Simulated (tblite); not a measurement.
**A workflow on InPBr3F3 (In(PF3)Br3)**

Wanted: a geometry optimisation (GFN1-xTB), then vibrational wavenumbers, then orbital energies, then the charge distribution of InPBr3F3 (In(PF3)Br3). 

The calculation is run with tblite 0.8.0.

7 further runs of the same task are left out: 1 that didn't finish, 6 set aside as unsound or not needed.

## 1. The system as given

The species is InPBr3F3 (8 atoms), meant as a singlet with charge 0. As SMILES, `F[P](F)(F)->[In]([Br])([Br])[Br]`. Geometry: a GFN2-xTB relaxation, a rough one for these elements and not checked as a minimum. The run starts from this shape.

Bond lengths: In1–P2 2.821 Å, P2–F3 1.581 Å, P2–F4 1.580 Å, P2–F5 1.575 Å, In1–Br6 2.493 Å, In1–Br7 2.487 Å, In1–Br8 2.492 Å. Some angles: In1–P2–F3 131.3°, In1–P2–F4 128.8°, In1–P2–F5 99.1°, F3–P2–F4 95.7°, F3–P2–F5 94.9°, F4–P2–F5 95.2°, P2–In1–Br6 77.8°, P2–In1–Br7 110.2°, P2–In1–Br8 79.1°, Br6–In1–Br7 119.3°.

## 2. A geometry optimisation at GFN1-xTB (run 1)

Input file script.py:

```python
"""GFN1-xTB geometry optimisation with ASE"""
import json
import numpy as np
from ase import Atoms
from ase.units import Bohr
from tblite.ase import TBLite
from ase.units import kcal, mol as mol_
from ase.units import Debye
from ase.optimize import LBFGS

mol = Atoms(["In", "P", "F", "F", "F", "Br", "Br", "Br"], positions=Bohr * np.array([
    [0.004705, 0.098889, -3.242524],
    [-0.184381, 0.213615, 2.084236],
    [-2.421514, -0.326639, 3.988758],
    [1.419147, 1.874249, 3.976702],
    [1.261562, -2.322020, 2.661812],
    [4.563330, 0.384975, -2.086636],
    [-2.153985, 3.873353, -5.026067],
    [-2.488883, -3.796441, -2.356300],
]))
start = mol.get_positions()

mol.calc = TBLite(method="GFN1-xTB", accuracy=0.1, verbosity=0)
opt = LBFGS(mol, trajectory="opt.traj", logfile="-")
done = opt.run(fmax=0.005, steps=500)
print("converged:", done, "after", opt.nsteps, "steps")
print(f"Potential energy: {mol.get_potential_energy() / (kcal / mol_):.6f} kcal/mol")
print(f"Dipole: {np.linalg.norm(mol.get_dipole_moment()) / Debye:.4f} D")
for a, q in zip(mol, mol.get_charges()):
    print(f"{a.symbol}{a.index + 1} {q:+.4f}")
print("Final positions (angstrom):")
for a in mol:
    print(f"{a.symbol:<2} {a.x:12.6f} {a.y:12.6f} {a.z:12.6f}")
print(f"largest displacement {np.linalg.norm(mol.positions - start, axis=1).max():.4f} angstrom")
json.dump(dict(energy=mol.get_potential_energy(), forces=mol.get_forces().tolist(), dipole=mol.get_dipole_moment().tolist(), charges=mol.get_charges().tolist(),
               symbols=mol.get_chemical_symbols(), start=start.tolist(), final=mol.positions.tolist(), success=bool(done)), open("results.json", "w"))
```

Started as:

```bash
python script.py
```

The log of the run:

```text
Step     Time          Energy          fmax
LBFGS:    0 hh:mm:ss     -858.196667        0.770327
LBFGS:    1 hh:mm:ss     -858.232005        0.540891
LBFGS:    2 hh:mm:ss     -858.267042        0.494557
LBFGS:    3 hh:mm:ss     -858.277402        0.348285
LBFGS:    4 hh:mm:ss     -858.281200        0.137425
LBFGS:    5 hh:mm:ss     -858.282202        0.121445
LBFGS:    6 hh:mm:ss     -858.283472        0.178578
LBFGS:    7 hh:mm:ss     -858.285985        0.315293
LBFGS:    8 hh:mm:ss     -858.290114        0.391280
LBFGS:    9 hh:mm:ss     -858.294422        0.301173
LBFGS:   10 hh:mm:ss     -858.296574        0.124422
LBFGS:   11 hh:mm:ss     -858.297546        0.101811
LBFGS:   12 hh:mm:ss     -858.298695        0.144665
LBFGS:   13 hh:mm:ss     -858.300847        0.222015
LBFGS:   14 hh:mm:ss     -858.304471        0.287237
LBFGS:   15 hh:mm:ss     -858.308190        0.261229
LBFGS:   16 hh:mm:ss     -858.310602        0.146760
LBFGS:   17 hh:mm:ss     -858.311573        0.078867
LBFGS:   18 hh:mm:ss     -858.311867        0.087346
LBFGS:   19 hh:mm:ss     -858.312199        0.053461
LBFGS:   20 hh:mm:ss     -858.312329        0.023191
LBFGS:   21 hh:mm:ss     -858.312378        0.019045
LBFGS:   22 hh:mm:ss     -858.312416        0.024667
LBFGS:   23 hh:mm:ss     -858.312498        0.034245
LBFGS:   24 hh:mm:ss     -858.312644        0.048323
LBFGS:   25 hh:mm:ss     -858.312864        0.056782
LBFGS:   26 hh:mm:ss     -858.313081        0.042335
LBFGS:   27 hh:mm:ss     -858.313234        0.041562
LBFGS:   28 hh:mm:ss     -858.313348        0.040037
LBFGS:   29 hh:mm:ss     -858.313488        0.043204
LBFGS:   30 hh:mm:ss     -858.313671        0.058749
LBFGS:   31 hh:mm:ss     -858.313822        0.048503
LBFGS:   32 hh:mm:ss     -858.313892        0.023630
LBFGS:   33 hh:mm:ss     -858.313920        0.017689
LBFGS:   34 hh:mm:ss     -858.313950        0.024084
LBFGS:   35 hh:mm:ss     -858.314023        0.034804
LBFGS:   36 hh:mm:ss     -858.314178        0.058534
LBFGS:   37 hh:mm:ss     -858.314465        0.077836
LBFGS:   38 hh:mm:ss     -858.314790        0.064677
LBFGS:   39 hh:mm:ss     -858.314957        0.027211
LBFGS:   40 hh:mm:ss     -858.315021        0.021764
LBFGS:   41 hh:mm:ss     -858.315050        0.019712
LBFGS:   42 hh:mm:ss     -858.315088        0.027750
LBFGS:   43 hh:mm:ss     -858.315160        0.035685
LBFGS:   44 hh:mm:ss     -858.315245        0.031041
LBFGS:   45 hh:mm:ss     -858.315315        0.029077
LBFGS:   46 hh:mm:ss     -858.315365        0.030381
LBFGS:   47 hh:mm:ss     -858.315422        0.028523
LBFGS:   48 hh:mm:ss     -858.315511        0.033233
LBFGS:   49 hh:mm:ss     -858.315624        0.035381
LBFGS:   50 hh:mm:ss     -858.315706        0.022543
LBFGS:   51 hh:mm:ss     -858.315737        0.006761
LBFGS:   52 hh:mm:ss     -858.315744        0.006696
LBFGS:   53 hh:mm:ss     -858.315747        0.006679
LBFGS:   54 hh:mm:ss     -858.315756        0.006655
LBFGS:   55 hh:mm:ss     -858.315782        0.012703
LBFGS:   56 hh:mm:ss     -858.315841        0.022502
LBFGS:   57 hh:mm:ss     -858.315976        0.035562
LBFGS:   58 hh:mm:ss     -858.316237        0.046391
LBFGS:   59 hh:mm:ss     -858.316538        0.051313
LBFGS:   60 hh:mm:ss     -858.316712        0.038513
LBFGS:   61 hh:mm:ss     -858.316819        0.025738
LBFGS:   62 hh:mm:ss     -858.316903        0.030968
LBFGS:   63 hh:mm:ss     -858.317197        0.061852
LBFGS:   64 hh:mm:ss     -858.317808        0.102186
LBFGS:   65 hh:mm:ss     -858.318871        0.203419
LBFGS:   66 hh:mm:ss     -858.320036        0.236641
LBFGS:   67 hh:mm:ss     -858.325428        0.113684
LBFGS:   68 hh:mm:ss     -858.326759        0.126955
LBFGS:   69 hh:mm:ss     -858.327611        0.034705
LBFGS:   70 hh:mm:ss     -858.327870        0.053720
LBFGS:   71 hh:mm:ss     -858.328031        0.024717
LBFGS:   72 hh:mm:ss     -858.328071        0.024279
LBFGS:   73 hh:mm:ss     -858.328148        0.026374
LBFGS:   74 hh:mm:ss     -858.328247        0.030189
LBFGS:   75 hh:mm:ss     -858.328496        0.038806
LBFGS:   76 hh:mm:ss     -858.328837        0.044459
LBFGS:   77 hh:mm:ss     -858.329152        0.052018
LBFGS:   78 hh:mm:ss     -858.329325        0.053560
LBFGS:   79 hh:mm:ss     -858.329464        0.050323
LBFGS:   80 hh:mm:ss     -858.329594        0.033552
LBFGS:   81 hh:mm:ss     -858.329722        0.025824
LBFGS:   82 hh:mm:ss     -858.329847        0.019511
LBFGS:   83 hh:mm:ss     -858.329922        0.012810
LBFGS:   84 hh:mm:ss     -858.329955        0.011702
LBFGS:   85 hh:mm:ss     -858.329978        0.010467
LBFGS:   86 hh:mm:ss     -858.329994        0.010937
LBFGS:   87 hh:mm:ss     -858.330011        0.011370
LBFGS:   88 hh:mm:ss     -858.330047        0.014044
LBFGS:   89 hh:mm:ss     -858.330129        0.023881
LBFGS:   90 hh:mm:ss     -858.330310        0.035960
LBFGS:   91 hh:mm:ss     -858.330616        0.045881
LBFGS:   92 hh:mm:ss     -858.330967        0.045904
LBFGS:   93 hh:mm:ss     -858.331202        0.024007
LBFGS:   94 hh:mm:ss     -858.331256        0.017987
LBFGS:   95 hh:mm:ss     -858.331262        0.004225
converged: True after 95 steps
Potential energy: -19793.589272 kcal/mol
Dipole: 3.0768 D
In1 +0.3493
P2 +0.4174
F3 -0.1865
F4 -0.1606
F5 -0.1633
Br6 -0.0778
Br7 -0.0940
Br8 -0.0846
Final positions (angstrom):
In    -0.094215    -0.048418    -1.769373
P      0.001621     0.218373     1.128395
F     -1.189452     0.166603     2.233561
F      1.034033     0.994719     2.067234
F      0.510963    -1.263431     1.412973
Br     2.258951     0.187228    -0.758370
Br    -1.282539     2.054248    -2.536995
Br    -1.239372    -2.309331    -1.777436
largest displacement 0.6146 angstrom
```

It took 1.2 s on 1 thread of Intel Xeon 6975P-C (Granite Rapids), shared host.

Steps, from the record of the run:

```tsv
step	energy from the first frame kept (eV)	largest force (eV/Å)
0	0.0000	0.7703
4	-0.0845	0.1374
8	-0.0934	0.3913
12	-0.1020	0.1447
16	-0.1139	0.1468
20	-0.1157	0.0232
24	-0.1160	0.0483
28	-0.1167	0.0400
32	-0.1172	0.0236
36	-0.1175	0.0585
40	-0.1184	0.0218
44	-0.1186	0.0310
48	-0.1188	0.0332
52	-0.1191	0.0067
56	-0.1192	0.0225
60	-0.1200	0.0385
64	-0.1211	0.1022
68	-0.1301	0.1270
72	-0.1314	0.0243
76	-0.1322	0.0445
80	-0.1329	0.0336
84	-0.1333	0.0117
88	-0.1334	0.0140
92	-0.1343	0.0459
95	-0.1346	0.0042
```

After the run. Bond lengths: In1–P2 2.912 Å, P2–F3 1.626 Å, P2–F4 1.597 Å, P2–F5 1.593 Å, In1–Br6 2.572 Å, In1–Br7 2.534 Å, In1–Br8 2.534 Å. Some angles: In1–P2–F3 130.5°, In1–P2–F4 130.6°, In1–P2–F5 95.9°, F3–P2–F4 95.1°, F3–P2–F5 94.8°, F4–P2–F5 98.1°, P2–In1–Br6 64.5°, P2–In1–Br7 103.9°, P2–In1–Br8 95.7°, Br6–In1–Br7 118.2°.

## 3. The harmonic vibrations at GFN1-xTB (run 2)

Input file input.xyz:

```xyz
8

In    -0.094215    -0.048418    -1.769373
P      0.001621     0.218373     1.128395
F     -1.189452     0.166603     2.233561
F      1.034033     0.994719     2.067234
F      0.510963    -1.263431     1.412973
Br     2.258951     0.187228    -0.758370
Br    -1.282539     2.054248    -2.536995
Br    -1.239372    -2.309331    -1.777436
```

Input file script.py:

```python
import json
import numpy as np
from ase.io import read
from tblite.ase import TBLite
from ase.units import kJ, mol as mol_
from ase.units import Debye
from ase.vibrations import Vibrations
from ase.thermochemistry import IdealGasThermo

mol = read("input.xyz")
start = mol.get_positions()

mol.calc = TBLite(method="GFN1-xTB", charge=0, accuracy=0.01, verbosity=0)
print(f"Energy: {mol.get_potential_energy() / (kJ / mol_):.6f} kJ/mol")
print(f"Dipole: {np.linalg.norm(mol.get_dipole_moment()) / Debye:.4f} D")
for a, q in zip(mol, mol.get_charges()):
    print(f"{a.symbol}{a.index + 1} {q:+.4f}")
vib = Vibrations(mol, delta=0.005, nfree=4)
vib.run()
vib.summary()
nvib = 3 * len(mol) - 6
keep = np.sort(np.argsort(np.abs(vib.get_energies()))[-nvib:])  # drop translations and rotations, keep imaginary modes
hnu = vib.get_energies()[keep]
thermo = IdealGasThermo(vib_energies=hnu, potentialenergy=mol.get_potential_energy(), atoms=mol, geometry="nonlinear",
                        symmetrynumber=1, spin=0.0, ignore_imag_modes=True)
G = thermo.get_gibbs_energy(temperature=273.15, pressure=101325.0)
H, S = thermo.get_enthalpy(273.15, verbose=False), thermo.get_entropy(273.15, 101325.0, verbose=False)
json.dump(dict(energy=mol.get_potential_energy(), forces=mol.get_forces().tolist(), dipole=mol.get_dipole_moment().tolist(), charges=mol.get_charges().tolist(),
               symbols=mol.get_chemical_symbols(), start=start.tolist(), final=mol.positions.tolist(), hnu=[[e.real, e.imag] for e in hnu], G=G, H=H, S=S, zpe=thermo.get_ZPE_correction()), open("results.json", "w"))
```

Started as:

```bash
python script.py
```

The log of the run:

```text
Energy: -82816.377514 kJ/mol
Dipole: 3.0768 D
In1 +0.3493
P2 +0.4174
F3 -0.1865
F4 -0.1606
F5 -0.1633
Br6 -0.0778
Br7 -0.0940
Br8 -0.0846
---------------------
  #    meV     cm^-1
---------------------
  0    0.2i      2.0i
  1    0.2i      1.6i
  2    0.2i      1.4i
  3    0.0i      0.0i
  4    0.0i      0.0i
  5    0.0i      0.0i
  6    2.3      18.3
  7    3.5      27.9
  8    4.3      34.3
  9    5.7      46.2
 10    5.9      47.2
 11    9.8      79.4
 12   13.1     105.4
 13   13.8     111.0
 14   15.5     124.8
 15   24.6     198.1
 16   35.6     287.3
 17   36.9     297.4
 18   37.7     304.2
 19   38.9     313.6
 20   49.0     395.0
 21   85.4     689.2
 22   92.0     742.4
 23   95.6     771.2
---------------------
Zero-point energy: 0.285 eV
Enthalpy components at T = 273.15 K:
===============================
Enthalpy components at T = 273.15 K:
===============================
E_pot               -858.331 eV
E_ZPE                  0.285 eV
Cv_trans (0->T)        0.035 eV
Cv_rot (0->T)          0.035 eV
Cv_vib (0->T)          0.243 eV
-------------------------------
U                   -857.733 eV
===============================
(C_v -> C_p)           0.024 eV
-------------------------------
H                   -857.710 eV
===============================

Entropy components at T = 273.15 K and P = 101325.0 Pa:
=================================================
{"":15s}{"S":13s}     {"T*S:13s}
S_trans (1 bar)    0.0018968 eV/K        0.518 eV
S_rot              0.0014471 eV/K        0.395 eV
S_elec             0.0000000 eV/K        0.000 eV
S_vib              0.0021157 eV/K        0.578 eV
S (1 bar -> P)    -0.0000011 eV/K       -0.000 eV
-------------------------------------------------
S                  0.0054584 eV/K        1.491 eV
=================================================

Free energy components at T = 273.15 K and P = 101325.0 Pa:
=======================
    H       -857.710 eV
 -T*S         -1.491 eV
-----------------------
    G       -859.201 eV
=======================
```

Run time: 1.4 s. Hardware: 1 thread of Intel Xeon 6975P-C (Granite Rapids), shared host.

## 4. Orbital energies at GFN1-xTB (run 3)

Input file geom.xyz:

```xyz
8
In(PF3)Br3
In    -0.094215    -0.048418    -1.769373
P      0.001621     0.218373     1.128395
F     -1.189452     0.166603     2.233561
F      1.034033     0.994719     2.067234
F      0.510963    -1.263431     1.412973
Br     2.258951     0.187228    -0.758370
Br    -1.282539     2.054248    -2.536995
Br    -1.239372    -2.309331    -1.777436
```

Input file run.py:

```python
# GFN1-xTB vertical ionisation and attachment
import json
import numpy as np
from tblite.interface import Calculator
from tblite.interface import symbols_to_numbers

symbols = list(map(str, np.loadtxt("geom.xyz", skiprows=2, usecols=0, dtype=str, ndmin=1)))
numbers = np.array(symbols_to_numbers(symbols))
positions = np.loadtxt("geom.xyz", skiprows=2, usecols=(1, 2, 3), ndmin=2) / 0.52917721

def run(charge, uhf):
    tb = Calculator("GFN1-xTB", numbers, positions, charge=charge, uhf=uhf)
    tb.set("verbosity", 0)
    return tb.singlepoint()

states = [[0, 0], [1, 1], [-1, 1]]  # charge, unpaired electrons
runs = [run(q, n) for q, n in states]
e = np.array([x.get('energy') for x in runs])
for (q, n), x in zip(states, e):
    print(f"charge {q:+d}, {n} unpaired: E = {x:.8f} Eh, relative {(x - e[0]) * 627.5095:.4f} kcal/mol")
ip, ea = (e[1] - e[0]) * 27.211386, (e[0] - e[2]) * 27.211386
print(f"vertical IP {ip:.4f} eV, vertical EA {ea:.4f} eV (differences of total energies, no empirical shift)")
print(f"chemical potential {-(ip + ea) / 2:.4f} eV, hardness {ip - ea:.4f} eV")
q0, qp, qm = (x.get("charges") for x in runs)
print("condensed Fukui functions   f-      f+")
for i, s in enumerate(symbols):
    print(f"{s:<2}{i + 1:<3} {qp[i] - q0[i]:24.4f} {q0[i] - qm[i]:7.4f}")
out = {k: np.asarray(runs[0].get(k)).tolist() for k in ("energy", "gradient", "charges", "dipole", "orbital-energies", "orbital-occupations")}
out.update(symbols=symbols, positions=(positions * 0.529177210903).tolist(), state_energies=e.tolist(), state_charges=[x.get("charges").tolist() for x in runs])
json.dump(out, open("results.json", "w"))
```

Started as:

```bash
python run.py
```

The log of the run:

```text
charge +0, 0 unpaired: E = -31.54309233 Eh, relative 0.0000 kcal/mol
charge +1, 1 unpaired: E = -30.99032958 Eh, relative 346.8639 kcal/mol
charge -1, 1 unpaired: E = -31.78423321 Eh, relative -151.3182 kcal/mol
vertical IP 15.0414 eV, vertical EA 6.5618 eV (differences of total energies, no empirical shift)
chemical potential -10.8016 eV, hardness 8.4797 eV
condensed Fukui functions   f-      f+
In1                     0.3118  0.5236
P 2                     0.0123  0.0038
F 3                     0.0775  0.0518
F 4                     0.0599  0.0520
F 5                     0.0427  0.0295
Br6                     0.1599  0.1003
Br7                     0.1702  0.1187
Br8                     0.1657  0.1203
```

Run time: 0.14 s. Hardware: 1 thread of Intel Xeon 6975P-C (Granite Rapids), shared host.

## 5. The charge distribution at GFN1-xTB (run 4)

Input file molecule.xyz:

```xyz
8
In(PF3)Br3
In    -0.094215    -0.048418    -1.769373
P      0.001621     0.218373     1.128395
F     -1.189452     0.166603     2.233561
F      1.034033     0.994719     2.067234
F      0.510963    -1.263431     1.412973
Br     2.258951     0.187228    -0.758370
Br    -1.282539     2.054248    -2.536995
Br    -1.239372    -2.309331    -1.777436
```

Input file job.py:

```python
import json
import numpy as np
from tblite.interface import Calculator
from tblite.interface import symbols_to_numbers

symbols = list(map(str, np.loadtxt("molecule.xyz", skiprows=2, usecols=0, dtype=str, ndmin=1)))
numbers = np.array(symbols_to_numbers(symbols))
positions = np.loadtxt("molecule.xyz", skiprows=2, usecols=(1, 2, 3), ndmin=2) / 0.52917721

calc = Calculator("GFN1-xTB", numbers, positions, charge=0, uhf=0)
calc.add("bond-orders")
calc.add("molecular-multipoles")
sp = calc.singlepoint()

thr = 0.2
print(f"Total energy: {sp.get('energy') * 27.211386:.8f} eV")
eps = np.atleast_2d(sp.get("orbital-energies")) * 27.211386
occ = np.atleast_2d(sp.get("orbital-occupations"))
filled = occ.sum(axis=0) if eps.shape[0] == 1 else occ[0]
homo = np.nonzero(filled > 0.5)[0].max()
print("  MO   occupation   energy/eV")
for i in range(max(0, homo - 4), min(eps.shape[1], homo + 5)):
    print(f"{i + 1:4d} {filled[i]:10.4f} {eps[0, i]:12.4f}")
mu = sp.get("dipole") * 2.541746
print(f"dipole: {np.linalg.norm(mu):.4f} D, components " + " ".join(f"{c:.4f}" for c in mu))
q = sp.get("charges")
print("atom     charge    atomic energy/Eh")
for i, (s, e) in enumerate(zip(symbols, sp.get("energies"))):
    print(f"{s:<2}{i + 1:<3} {q[i]:9.4f} {e:14.6f}")
bo = sp.get("bond-orders")
bo = bo[..., 0] if bo.ndim == 3 else bo
print("Bond orders above {}:".format(thr))
for i in range(len(symbols)):
    for k in range(i):
        if bo[i, k] > thr:
            print(f"  {symbols[k]}{k + 1}-{symbols[i]}{i + 1}  {bo[i, k]:.3f}")
print("traceless quadrupole (xx xy yy xz yz zz, e bohr^2):", np.round(sp.get("quadrupole"), 4))
out = {k: np.asarray(sp.get(k)).tolist() for k in ("energy", "gradient", "charges", "dipole", "orbital-energies", "orbital-occupations", "bond-orders", "energies", "quadrupole")}
out.update(symbols=symbols, positions=(positions * 0.529177210903).tolist())
json.dump(out, open("results.json", "w"))
```

Started as:

```bash
python job.py
```

The log of the run:

```text
------------------------------------------------------------
  cycle        total energy    energy error   density error
------------------------------------------------------------
      1     -31.05652041917  -3.1094905E+01   5.0483984E-01
      2     -30.46110896313   5.9541146E-01   4.4497264E-01
      3     -30.98257423610  -5.2146527E-01   3.3115033E-01
      4     -31.47220705987  -4.8963282E-01   1.0029232E-01
      5     -31.53473951264  -6.2532453E-02   3.9061427E-02
      6     -31.54274229044  -8.0027778E-03   1.1355257E-02
      7     -31.54276539791  -2.3107469E-05   8.4417405E-03
      8     -31.54296517881  -1.9978090E-04   5.1333902E-03
      9     -31.54308214545  -1.1696664E-04   1.4863399E-03
     10     -31.54308394539  -1.7999402E-06   1.1229697E-03
     11     -31.54309230296  -8.3575708E-06   7.2793975E-05
     12     -31.54309228825   1.4712377E-08   7.8735761E-05
     13     -31.54309232820  -3.9948937E-08   7.2677351E-06
------------------------------------------------------------

 total:                                   0.009 sec
Total energy: -858.33126098 eV
  MO   occupation   energy/eV
  21     2.0000     -12.3315
  22     2.0000     -12.2924
  23     2.0000     -12.2681
  24     2.0000     -12.2139
  25     2.0000     -12.1733
  26     0.0000      -9.1703
  27     0.0000      -6.8771
  28     0.0000      -6.3651
  29     0.0000      -4.1261
dipole: 3.0768 D, components -0.0329 0.3141 -3.0605
atom     charge    atomic energy/Eh
In1      0.3493      -1.553248
P 2      0.4173      -2.929880
F 3     -0.1865      -5.125820
F 4     -0.1606      -5.115445
F 5     -0.1633      -5.117243
Br6     -0.0778      -3.892882
Br7     -0.0940      -3.906486
Br8     -0.0846      -3.902088
Bond orders above 0.2:
  P2-F3  1.224
  P2-F4  1.263
  P2-F5  1.272
  In1-Br6  0.691
  P2-Br6  0.271
  In1-Br7  0.854
  In1-Br8  0.850
  Br7-Br8  0.225
traceless quadrupole (xx xy yy xz yz zz, e bohr^2): [-1.5442 -1.324  -1.9658 -5.6408  3.6246  3.51  ]
```

Wall time 0.1 s (1 thread of Intel Xeon 6975P-C (Granite Rapids), shared host).

Atomic charges (e):

```tsv
atom	Mulliken
In1	+0.349
P2	+0.417
F3	-0.186
F4	-0.161
F5	-0.163
Br6	-0.078
Br7	-0.094
Br8	-0.085
```

## 6. What came out

| quantity | value |
| --- | --- |
| run 1, GFN1-xTB: total energy at the end | -31.54309 Eh |
| run 1, GFN1-xTB: dipole moment | 3.08 D |
| run 2, GFN1-xTB: largest force on an atom | 0.004 eV/Å |
| run 2, GFN1-xTB: lowest harmonic wavenumber | 18 cm⁻¹ |
| run 2, GFN1-xTB: highest harmonic wavenumber | 771 cm⁻¹ |
| run 2, GFN1-xTB: zero-point energy | 27.5 kJ/mol |
| run 2, GFN1-xTB: ideal-gas entropy at 273.15 K and 101325 Pa (symmetry number 1 as used) | 125.9 cal/(mol K) |
| run 3, GFN1-xTB: HOMO energy | -12.17 eV |
| run 3, GFN1-xTB: LUMO energy | -9.17 eV |
| run 3, GFN1-xTB: HOMO–LUMO gap | 3.00 eV |

What this shows: The optimisation (run 1, GFN1-xTB) took 95 steps and changed the energy by -0.135 eV. Mulliken charges (run 2, GFN1-xTB) run from -0.19 on F3 to +0.42 on P2. Mulliken charges (run 4, GFN1-xTB) run from -0.19 on F3 to +0.42 on P2.
